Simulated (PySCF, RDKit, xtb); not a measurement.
# InSiNH4: a search for the lowest isomer, part 3 of 3

Given the formula InSiNH4 and nothing else, which arrangement of the atoms is the most stable in the gas at 298.15 K, and what are its properties?

xtb, the unnamed code and PySCF; isolated molecules.

### 13 Putting it together

Energies in kcal/mol from c068a; G adds the thermal terms to the CCSD(T)/def2-SVP + MP2/def2-TZVPP - MP2/def2-SVP energy.

```csv
label,SMILES,spin,B3LYP-D3(BJ)/def2-SVP,HF/def2-SVP,MP2/def2-SVP,CCSD(T)/def2-SVP + MP2/def2-TZVPP - MP2/def2-SVP,G,share at equilibrium,T1
c068a,[SiH3][NH][In],singlet,0.0,0.0,0.0,0.0,0.0,100.0 %,0.014
c662a,N[SiH2][In],singlet,13.8,19.3,18.4,18.6,20.7,< 0.1 %,0.013
```

Lowest found: c068a, `[SiH3][NH][In]`, a singlet. Bond lengths: In1–N2 2.140 Å, N2–Si3 1.730 Å, Si3–H4 1.501 Å, Si3–H5 1.501 Å, Si3–H6 1.501 Å, N2–H7 1.022 Å. Angles: In1–N2–Si3 125.4°, In1–N2–H7 118.7°, Si3–N2–H7 116.0°, N2–Si3–H4 106.2°, N2–Si3–H5 114.7°, N2–Si3–H6 114.8°, H4–Si3–H5 107.3°, H4–Si3–H6 107.3°, H5–Si3–H6 106.1°.

```xyz
7

In   -2.7885    2.0348   -0.8417
N    -0.6943    1.8269   -0.4523
Si    0.0624    0.4312    0.2339
H    -1.0369   -0.5588    0.4860
H     0.7555    0.6725    1.5428
H     1.0706   -0.2373   -0.6539
H    -0.0735    2.6047   -0.6834
```

### 14 Density, orbitals and dipole (PBE0/def2-TZVPD)

File input.py:

```python
import pyscf.grad
from pyscf import gto, dft

mol = gto.Mole()
mol.atom = '''
In  -2.788509   2.034812  -0.841669
N   -0.694345   1.826850  -0.452350
Si   0.062381   0.431199   0.233919
H   -1.036854  -0.558754   0.485998
H    0.755535   0.672469   1.542754
H    1.070628  -0.237282  -0.653946
H   -0.073543   2.604665  -0.683410
'''
mol.max_memory = 3720
mol.basis = 'def2-tzvpd'
mol.verbose = 3
mol.charge = 0
mol.ecp = {'In': 'def2-svp'}
mol.build()

mf = dft.RKS(mol, xc='pbe0')
mf = mf.density_fit(auxbasis='def2-universal-jkfit')
mf.conv_tol = 1e-09
mf.grids.level = 3
mf.max_cycle = 100
mf.kernel()
if not mf.converged:
    mf = mf.newton().run(mf.mo_coeff, mf.mo_occ)

etot = mf.e_tot
print('E(%s) = %.9f' % ('PBE0', etot))
grad = mf.Gradients().kernel()
mf.analyze()
```

Started as:

```console
$ OMP_NUM_THREADS=2 python input.py
```

What it wrote:

```text
converged SCF energy = -536.669843628327
E(PBE0) = -536.669843628
--------------- DFRKS gradients ---------------
         x                y                z
0 In    -0.0075375898     0.0010713686    -0.0015393393
1 N    -0.0017807291     0.0022256193    -0.0011723241
2 Si     0.0035709570    -0.0062202413     0.0030808481
3 H    -0.0010809831    -0.0012490403     0.0003647355
4 H     0.0011052039     0.0000915783     0.0018632602
5 H     0.0015184400    -0.0011242049    -0.0010578209
6 H     0.0041720942     0.0052092304    -0.0015353743
----------------------------------------------
**** MO energy ****
MO #1   energy= -66.2280488112668  occ= 2
MO #2   energy= -14.339771183116   occ= 2
MO #3   energy= -5.30756020182622  occ= 2
MO #4   energy= -4.7037186716525   occ= 2
MO #5   energy= -3.64177720891897  occ= 2
MO #6   energy= -3.64100576127152  occ= 2
MO #7   energy= -3.64096993170391  occ= 2
MO #8   energy= -3.10110745804576  occ= 2
MO #9   energy= -3.09941039995842  occ= 2
MO #10  energy= -3.09029919152347  occ= 2
MO #11  energy= -0.822752097926339 occ= 2
MO #12  energy= -0.7719788349675   occ= 2
MO #13  energy= -0.771936511020204 occ= 2
MO #14  energy= -0.764703029900691 occ= 2
MO #15  energy= -0.762734953860543 occ= 2
MO #16  energy= -0.752722276250338 occ= 2
MO #17  energy= -0.52773895673216  occ= 2
MO #18  energy= -0.432124119054105 occ= 2
MO #19  energy= -0.377961604595422 occ= 2
MO #20  energy= -0.34513498082981  occ= 2
MO #21  energy= -0.3303291416037   occ= 2
MO #22  energy= -0.249486416674682 occ= 2
MO #23  energy= -0.248438237575602 occ= 2
MO #24  energy= -0.0610256911648823 occ= 0
MO #25  energy= -0.0508284116298411 occ= 0
MO #26  energy= -0.00396428740603525 occ= 0
MO #27  energy= 0.0130715919165869 occ= 0
MO #28  energy= 0.0367007492867586 occ= 0
MO #29  energy= 0.0467569055149677 occ= 0
MO #30  energy= 0.0471359311530524 occ= 0
MO #31  energy= 0.0563235328935077 occ= 0
MO #32  energy= 0.0617434011075436 occ= 0
MO #33  energy= 0.0650836914809098 occ= 0
MO #34  energy= 0.0706745118660949 occ= 0
MO #35  energy= 0.0738785347788173 occ= 0
MO #36  energy= 0.082112770657593  occ= 0
MO #37  energy= 0.0856362658373265 occ= 0
MO #38  energy= 0.09837578439196   occ= 0
MO #39  energy= 0.119237043242906  occ= 0
MO #40  energy= 0.121936510204609  occ= 0
MO #41  energy= 0.135378168679505  occ= 0
MO #42  energy= 0.155520389854828  occ= 0
MO #43  energy= 0.161893764221643  occ= 0
MO #44  energy= 0.163276558831878  occ= 0
MO #45  energy= 0.176270754035316  occ= 0
MO #46  energy= 0.199191551336084  occ= 0
MO #47  energy= 0.208085193543367  occ= 0
MO #48  energy= 0.210261400138297  occ= 0
MO #49  energy= 0.216600485271551  occ= 0
MO #50  energy= 0.225891727080249  occ= 0
MO #51  energy= 0.238191990604795  occ= 0
MO #52  energy= 0.240080325385139  occ= 0
MO #53  energy= 0.253155841081602  occ= 0
MO #54  energy= 0.260380594847514  occ= 0
MO #55  energy= 0.270037349259624  occ= 0
MO #56  energy= 0.270526678432987  occ= 0
MO #57  energy= 0.287693159353666  occ= 0
MO #58  energy= 0.306165592771285  occ= 0
MO #59  energy= 0.315680300494143  occ= 0
MO #60  energy= 0.324320366969999  occ= 0
MO #61  energy= 0.33613783019512   occ= 0
MO #62  energy= 0.353144840976433  occ= 0
MO #63  energy= 0.355686664108318  occ= 0
MO #64  energy= 0.362956035573577  occ= 0
MO #65  energy= 0.37136343812886   occ= 0
MO #66  energy= 0.398537572300357  occ= 0
MO #67  energy= 0.403804186794879  occ= 0
MO #68  energy= 0.426697687137248  occ= 0
MO #69  energy= 0.452661443098113  occ= 0
MO #70  energy= 0.457862773743902  occ= 0
MO #71  energy= 0.479431557075478  occ= 0
MO #72  energy= 0.486608297194865  occ= 0
MO #73  energy= 0.49716495220801   occ= 0
MO #74  energy= 0.526352479448272  occ= 0
MO #75  energy= 0.532581695828805  occ= 0
MO #76  energy= 0.541849550619163  occ= 0
MO #77  energy= 0.550785348717022  occ= 0
MO #78  energy= 0.567679657703165  occ= 0
MO #79  energy= 0.57327851453396   occ= 0
MO #80  energy= 0.627934400602534  occ= 0
MO #81  energy= 0.652491506346044  occ= 0
MO #82  energy= 0.669270752274033  occ= 0
MO #83  energy= 0.676211354889734  occ= 0
MO #84  energy= 0.716182342597053  occ= 0
MO #85  energy= 0.72349775923547   occ= 0
MO #86  energy= 0.726039209746997  occ= 0
MO #87  energy= 0.746675092331923  occ= 0
MO #88  energy= 0.760452329225123  occ= 0
MO #89  energy= 0.766494379773795  occ= 0
MO #90  energy= 0.833132611408834  occ= 0
MO #91  energy= 0.866600901294845  occ= 0
MO #92  energy= 0.885929923867129  occ= 0
MO #93  energy= 0.919096587005962  occ= 0
MO #94  energy= 0.939470820671116  occ= 0
MO #95  energy= 0.958690283853081  occ= 0
MO #96  energy= 0.982140035923887  occ= 0
MO #97  energy= 1.02712558751778   occ= 0
MO #98  energy= 1.03892047771626   occ= 0
MO #99  energy= 1.05361920651089   occ= 0
MO #100 energy= 1.06037061011347   occ= 0
MO #101 energy= 1.08523520169131   occ= 0
MO #102 energy= 1.09709227317294   occ= 0
MO #103 energy= 1.09839818510167   occ= 0
MO #104 energy= 1.12729894356112   occ= 0
MO #105 energy= 1.17246881438672   occ= 0
MO #106 energy= 1.1875264553761    occ= 0
MO #107 energy= 1.19202874179243   occ= 0
MO #108 energy= 1.22485185679226   occ= 0
MO #109 energy= 1.2364667879467    occ= 0
MO #110 energy= 1.25866995821229   occ= 0
MO #111 energy= 1.30339287555601   occ= 0
MO #112 energy= 1.3701041999553    occ= 0
MO #113 energy= 1.40937053505458   occ= 0
MO #114 energy= 1.41095516924657   occ= 0
MO #115 energy= 1.49306743494831   occ= 0
MO #116 energy= 1.57236675734987   occ= 0
MO #117 energy= 1.57835491469737   occ= 0
MO #118 energy= 1.6691398535149    occ= 0
MO #119 energy= 1.6903310169829    occ= 0
MO #120 energy= 1.70402197901988   occ= 0
MO #121 energy= 1.7749248216092    occ= 0
MO #122 energy= 1.85756841517255   occ= 0
MO #123 energy= 1.93641336959614   occ= 0
MO #124 energy= 1.94487552901107   occ= 0
MO #125 energy= 1.97458293410396   occ= 0
MO #126 energy= 2.03510357738077   occ= 0
MO #127 energy= 2.04054111121611   occ= 0
MO #128 energy= 2.08536193824624   occ= 0
MO #129 energy= 2.16781984613035   occ= 0
MO #130 energy= 2.19339181781239   occ= 0
MO #131 energy= 2.19835529630444   occ= 0
MO #132 energy= 2.24031176664482   occ= 0
MO #133 energy= 2.25557182767882   occ= 0
MO #134 energy= 2.27093717280236   occ= 0
MO #135 energy= 2.34123380319816   occ= 0
MO #136 energy= 2.34268462964574   occ= 0
MO #137 energy= 2.40575509083562   occ= 0
MO #138 energy= 2.4088816436607    occ= 0
MO #139 energy= 2.44167126455373   occ= 0
MO #140 energy= 2.52623776460182   occ= 0
MO #141 energy= 2.59215208268787   occ= 0
MO #142 energy= 2.60469556891413   occ= 0
MO #143 energy= 2.71373045101574   occ= 0
MO #144 energy= 2.87771600021652   occ= 0
MO #145 energy= 2.89661084936435   occ= 0
MO #146 energy= 2.93500428142848   occ= 0
MO #147 energy= 3.01226985108241   occ= 0
MO #148 energy= 3.05083752034526   occ= 0
MO #149 energy= 3.092348548909     occ= 0
MO #150 energy= 3.34810274315096   occ= 0
MO #151 energy= 4.06695205961027   occ= 0
MO #152 energy= 4.19727552030665   occ= 0
MO #153 energy= 4.20957640724376   occ= 0
MO #154 energy= 4.25314466854216   occ= 0
MO #155 energy= 4.31932450946018   occ= 0
MO #156 energy= 4.39725915945449   occ= 0
MO #157 energy= 4.83207069525732   occ= 0
MO #158 energy= 4.91584489208105   occ= 0
MO #159 energy= 4.9485031444847    occ= 0
MO #160 energy= 5.14206166537799   occ= 0
MO #161 energy= 5.16776504983275   occ= 0
MO #162 energy= 5.59818902981401   occ= 0
MO #163 energy= 6.34876221796531   occ= 0
MO #164 energy= 6.42312966140642   occ= 0
MO #165 energy= 6.75331104559982   occ= 0
MO #166 energy= 11.3180614711348   occ= 0
MO #167 energy= 32.1485813046932   occ= 0
MO #168 energy= 37.8240415872918   occ= 0
MO #169 energy= 38.8107721561698   occ= 0
MO #170 energy= 38.8672722487739   occ= 0
MO #171 energy= 39.2216014535415   occ= 0
MO #172 energy= 125.245754003756   occ= 0
 ** Mulliken atomic charges  **
charge of    0In =      1.04897
charge of    1N =     -1.37168
charge of    2Si =      0.53351
charge of    3H =     -0.13086
charge of    4H =     -0.13405
charge of    5H =     -0.13387
charge of    6H =      0.18799
Dipole moment(X, Y, Z, Debye): -1.49003,  1.53102, -0.84813
```

It took 18 s on 2 threads of Arm Neoverse V2, shared host; peak memory 1.5 GiB.

### 15 Electronic excitations (TD-CAM-B3LYP/def2-SVPD)

An in-house driver calls PySCF's response routines at TD-CAM-B3LYP/def2-SVPD; it has no typed input.

What it wrote:

```text
coarse grid: 29512 points
cycle   1  E = -535.6790582607  dE = -2.036e+01  |g| = 1.857e+00  |ddm| = 1.522e+01
cycle   2  E = -535.1794851656  dE =  4.996e-01  |g| = 2.174e+00  |ddm| = 1.134e+01
cycle   3  E = -536.6281513639  dE = -1.449e+00  |g| = 2.225e-01  |ddm| = 3.709e+00
cycle   4  E = -536.6411536908  dE = -1.300e-02  |g| = 1.676e-01  |ddm| = 5.640e-01
cycle   5  E = -536.6469913483  dE = -5.838e-03  |g| = 6.344e-02  |ddm| = 2.100e-01
cycle   6  E = -536.6480141754  dE = -1.023e-03  |g| = 6.831e-03  |ddm| = 7.593e-02
cycle   7  E = -536.6480500414  dE = -3.587e-05  |g| = 2.285e-03  |ddm| = 2.114e-02
cycle   8  E = -536.6480548231  dE = -4.782e-06  |g| = 6.555e-04  |ddm| = 7.908e-03
final grid: 58456 points
cycle   9  E = -536.6480451292  dE = -2.495e-07  |g| = 5.530e-04  |ddm| = 2.436e-03
cycle  10  E = -536.6480450795  dE =  4.973e-08  |g| = 8.664e-04  |ddm| = 1.190e-03
cycle  11  E = -536.6480452485  dE = -1.690e-07  |g| = 6.337e-05  |ddm| = 7.132e-04
cycle  12  E = -536.6480452527  dE = -4.239e-09  |g| = 3.072e-05  |ddm| = 2.130e-04
cycle  13  E = -536.6480452537  dE = -9.306e-10  |g| = 2.617e-06  |ddm| = 1.281e-04
converged SCF energy = -536.6480452537

Static polarisability (au): isotropic 81.239, principal 69.106 70.977 103.634

Singlet excitations
state   eV       nm        f      main configurations
  1   4.1713    297.2   0.00089   H-1->L 0.97
  2   4.2600    291.0   0.11464   H->L 0.98
  3   4.5327    273.5   0.12502   H->L+1 0.97
  4   4.8489    255.7   0.03913   H-1->L+1 0.94
  5   5.7082    217.2   0.02618   H-1->L+2 0.79, H-1->L+3 0.13
  6   6.3244    196.0   0.46412   H->L+2 0.76, H->L+3 0.15
  7   6.5120    190.4   0.34380   H->L+3 0.80, H->L+2 0.18
  8   6.7267    184.3   0.00089   H-1->L+3 0.70, H-1->L+2 0.14

Triplet excitations (Tamm-Dancoff, eV): 3.0842 3.3771 4.1087
```

It took 6 s on 2 threads of Arm Neoverse V2, shared host; peak memory 0.41 GiB.

The roots found:

```csv
excited state,energy (eV),strength
1,4.171,0.0009
2,4.260,0.1146
3,4.533,0.1250
4,4.849,0.0391
5,5.708,0.0262
6,6.324,0.4641
7,6.512,0.3438
8,6.727,0.0009
```

### 16 The cation at the same geometry (PBE0/def2-TZVPD)

File run.py:

```python
from pyscf import gto, dft

mol = gto.M(
    atom=[
    ('In', (-2.788509, 2.034812, -0.841669)),
    ('N', (-0.694345, 1.826850, -0.452350)),
    ('Si', (0.062381, 0.431199, 0.233919)),
    ('H', (-1.036854, -0.558754, 0.485998)),
    ('H', (0.755535, 0.672469, 1.542754)),
    ('H', (1.070628, -0.237282, -0.653946)),
    ('H', (-0.073543, 2.604665, -0.683410)),
],
    charge=1,
    max_memory=3720,
    ecp={'In': 'def2-svp'},
    verbose=3,
    basis='def2-tzvpd',
    spin=1,
)

mf = dft.UKS(mol)
mf.xc = 'pbe0'
mf = mf.density_fit(auxbasis='def2-universal-jkfit')
mf.max_cycle = 100
mf.conv_tol = 1e-09
mf.grids.level = 3
mf.kernel()
if not mf.converged:
    mf = mf.newton().run(mf.mo_coeff, mf.mo_occ)
for _ in range(3):
    mo, _, stable, _ = mf.stability(return_status=True)
    if stable:
        break
    mf.kernel(mf.make_rdm1(mo, mf.mo_occ))

e_tot = mf.e_tot
print('E(%s) = %.9f' % ('PBE0', e_tot))
```

Started as:

```console
$ OMP_NUM_THREADS=2 python run.py
```

What it wrote:

```text
WARN: HOMO -0.493334806858115 >= LUMO -0.49333480685811

converged SCF energy = -536.356363759534  <S^2> = 0.75797512  2S+1 = 2.0079593
<class 'pyscf.df.df_jk.DFUKS'> wavefunction has an internal instability
converged SCF energy = -536.356461709121  <S^2> = 0.76052262  2S+1 = 2.0104951
<class 'pyscf.df.df_jk.DFUKS'> wavefunction is stable in the internal stability analysis
E(PBE0) = -536.356461709
```

It took 8 min on 2 threads of Arm Neoverse V2, shared host; peak memory 0.75 GiB.

### 17 The anion at the same geometry (PBE0/def2-TZVPD)

File input.xyz:

```xyz
7

In    -2.788509     2.034812    -0.841669
N     -0.694345     1.826850    -0.452350
Si     0.062381     0.431199     0.233919
H     -1.036854    -0.558754     0.485998
H      0.755535     0.672469     1.542754
H      1.070628    -0.237282    -0.653946
H     -0.073543     2.604665    -0.683410
```

File run.py:

```python
from pyscf import gto, dft

system = gto.Mole()
system.atom = 'input.xyz'
system.ecp = {'In': 'def2-svp'}
system.charge = -1
system.verbose = 3
system.basis = 'def2-tzvpd'
system.spin = 1
system.max_memory = 3720
system.build()

myscf = dft.UKS(system)
myscf.xc = 'pbe0'
myscf = myscf.density_fit(auxbasis='def2-universal-jkfit')
myscf.conv_tol = 1e-09
myscf.max_cycle = 100
myscf.grids.level = 3
myscf.kernel()
if not myscf.converged:
    myscf = myscf.newton().run(myscf.mo_coeff, myscf.mo_occ)
for _ in range(3):
    mo, _, stable, _ = myscf.stability(return_status=True)
    if stable:
        break
    myscf.kernel(myscf.make_rdm1(mo, myscf.mo_occ))

energy = myscf.e_tot
print(f'total energy: {energy:.8f} hartree')
```

Started as:

```console
$ OMP_NUM_THREADS=2 python run.py
```

What it wrote:

```text
WARN: HOMO -0.466546341817241 >= LUMO -0.466546341817243

converged SCF energy = -536.677840464776  <S^2> = 0.75443014  2S+1 = 2.0044252
<class 'pyscf.df.df_jk.DFUKS'> wavefunction is stable in the internal stability analysis
total energy: -536.67784046 hartree
```

Wall time 3 min (2 threads of Arm Neoverse V2, shared host); peak memory 0.75 GiB.

### 18 The triplet at the same geometry (PBE0/def2-TZVPD)

input.xyz is that of step 17.

File run.py:

```python
from pyscf import gto, dft

molecule = gto.M(
    atom='input.xyz',
    ecp={'In': 'def2-svp'},
    spin=2,
    max_memory=3720,
    basis='def2-tzvpd',
    verbose=3,
)

mf = dft.UKS(molecule, xc='pbe0')
mf = mf.density_fit(auxbasis='def2-universal-jkfit')
mf.max_cycle = 100
mf.conv_tol = 1e-09
mf.grids.level = 3
mf.kernel()
if not mf.converged:
    mf = mf.newton().run(mf.mo_coeff, mf.mo_occ)
for _ in range(3):
    mo, _, stable, _ = mf.stability(return_status=True)
    if stable:
        break
    mf.kernel(mf.make_rdm1(mo, mf.mo_occ))

energy = mf.e_tot
print(f'total energy: {energy:.8f} hartree')
```

Started as:

```console
$ OMP_NUM_THREADS=2 python run.py
```

What it wrote:

```text
WARN: HOMO -0.466546341817239 >= LUMO -0.49333480685811

WARN: HOMO 0.00576115893455409 >= LUMO 0.00205701908967804

WARN: HOMO -0.216573646415329 >= LUMO -0.217234230616217

WARN: HOMO -0.0965439399470735 >= LUMO -0.187947251820299

WARN: HOMO -0.0950947387215826 >= LUMO -0.203977575235133

WARN: HOMO -0.14126501241444 >= LUMO -0.20094653845888

WARN: HOMO -0.146451335559032 >= LUMO -0.184275680835359

WARN: HOMO -0.144434244301514 >= LUMO -0.17975786949738

WARN: HOMO -0.14431953941244 >= LUMO -0.179665101893284

WARN: HOMO -0.144265553889446 >= LUMO -0.179834809418415

WARN: HOMO -0.14421347409624 >= LUMO -0.179736877504234

WARN: HOMO -0.144087016587175 >= LUMO -0.179783138139133

WARN: HOMO -0.14409209766825 >= LUMO -0.179785498315814

WARN: HOMO -0.144094103256595 >= LUMO -0.179780653660468

WARN: HOMO -0.14409324700807 >= LUMO -0.17978088592149

WARN: HOMO -0.14409176657545 >= LUMO -0.179778538094197

converged SCF energy = -536.557738676813  <S^2> = 2.005283  2S+1 = 3.0035199
<class 'pyscf.df.df_jk.DFUKS'> wavefunction is stable in the internal stability analysis
total energy: -536.55773868 hartree
```

Run time: 3.3 min. Hardware: 2 threads of Arm Neoverse V2, shared host; peak memory 0.75 GiB.

### 19 Stability of the closed-shell solution (PBE0/def2-SVP)

File job.py:

```python
# [SiH3][NH][In]
from pyscf import gto, dft

molecule = gto.M(
    atom='''
In  -2.788509   2.034812  -0.841669
N   -0.694345   1.826850  -0.452350
Si   0.062381   0.431199   0.233919
H   -1.036854  -0.558754   0.485998
H    0.755535   0.672469   1.542754
H    1.070628  -0.237282  -0.653946
H   -0.073543   2.604665  -0.683410
''',
    verbose=3,
    charge=0,
    ecp={'In': 'def2-svp'},
    spin=0,
    max_memory=3720,
    basis='def2-svp',
)

ks = dft.RKS(molecule)
ks.xc = 'pbe0'
ks = ks.density_fit(auxbasis='def2-universal-jkfit')
ks.grids.level = 3
ks.max_cycle = 100
ks.kernel()
if not ks.converged:
    ks = ks.newton().run(ks.mo_coeff, ks.mo_occ)

etot = ks.e_tot
print('Final energy', etot)
mo_i, mo_e, stable_i, stable_e = ks.stability(internal=True, external=True, return_status=True)
print('stable: internal', stable_i, 'external', stable_e)
```

Started as:

```console
$ OMP_NUM_THREADS=2 python job.py
```

What it wrote:

```text
converged SCF energy = -536.491667504911
Final energy -536.4916675049114
<class 'pyscf.df.df_jk.DFRKS'> wavefunction is stable in the internal stability analysis
<class 'pyscf.df.df_jk.DFRKS'> wavefunction is stable in the real -> complex stability analysis
<class 'pyscf.df.df_jk.DFRKS'> wavefunction is stable in the RHF/RKS -> UHF/UKS stability analysis
stable: internal True external True
```

Run time: 36 s. Hardware: 2 threads of Arm Neoverse V2, shared host; peak memory 0.46 GiB.

### 20 What came out

The summary covers parts 1 to 3.

```
                                           quantity                                                                                                                             value
                             lowest structure found                                                                                                           [SiH3][NH][In], singlet
                                      next finalist                                                                                   N[SiH2][In], singlet, 20.7 kcal/mol higher in G
          share at equilibrium, among the finalists                                                                                                                           100.0 %
                                             funnel  39 starts, 28 minima at GFN2-xTB from these starts (31 with those found later), 6 screening runs, 1 rescued, 3 relaxed, 2 ranked
         lowest excitation (TD-CAM-B3LYP/def2-SVPD)                                                                                                               4.17 eV (f = 0.001)
       strongest of the states computed, same level                                                                                                               6.32 eV (f = 0.464)
lowest triplet excitation, same level, Tamm-Dancoff                                                                                                                           3.08 eV
```

**Reading.** `[SiH3][NH][In]` comes out lowest. Among the finalists first place is clear (20.7 kcal/mol); structures outside the list aren't covered. B3LYP-D3(BJ)/def2-SVP, HF/def2-SVP and MP2/def2-SVP already put its bonding pattern lowest among the structures in one piece. Spin-orbit coupling, which matters for elements this heavy, is left out. The search is not exhaustive (a finite list of starts, one conformer a finalist), so a lower isomer can't be ruled out. Patterns outside the rules of the enumeration were met only by chance. The lowest isomer need not be the one that is made and kept in a bottle, which depends on barriers.
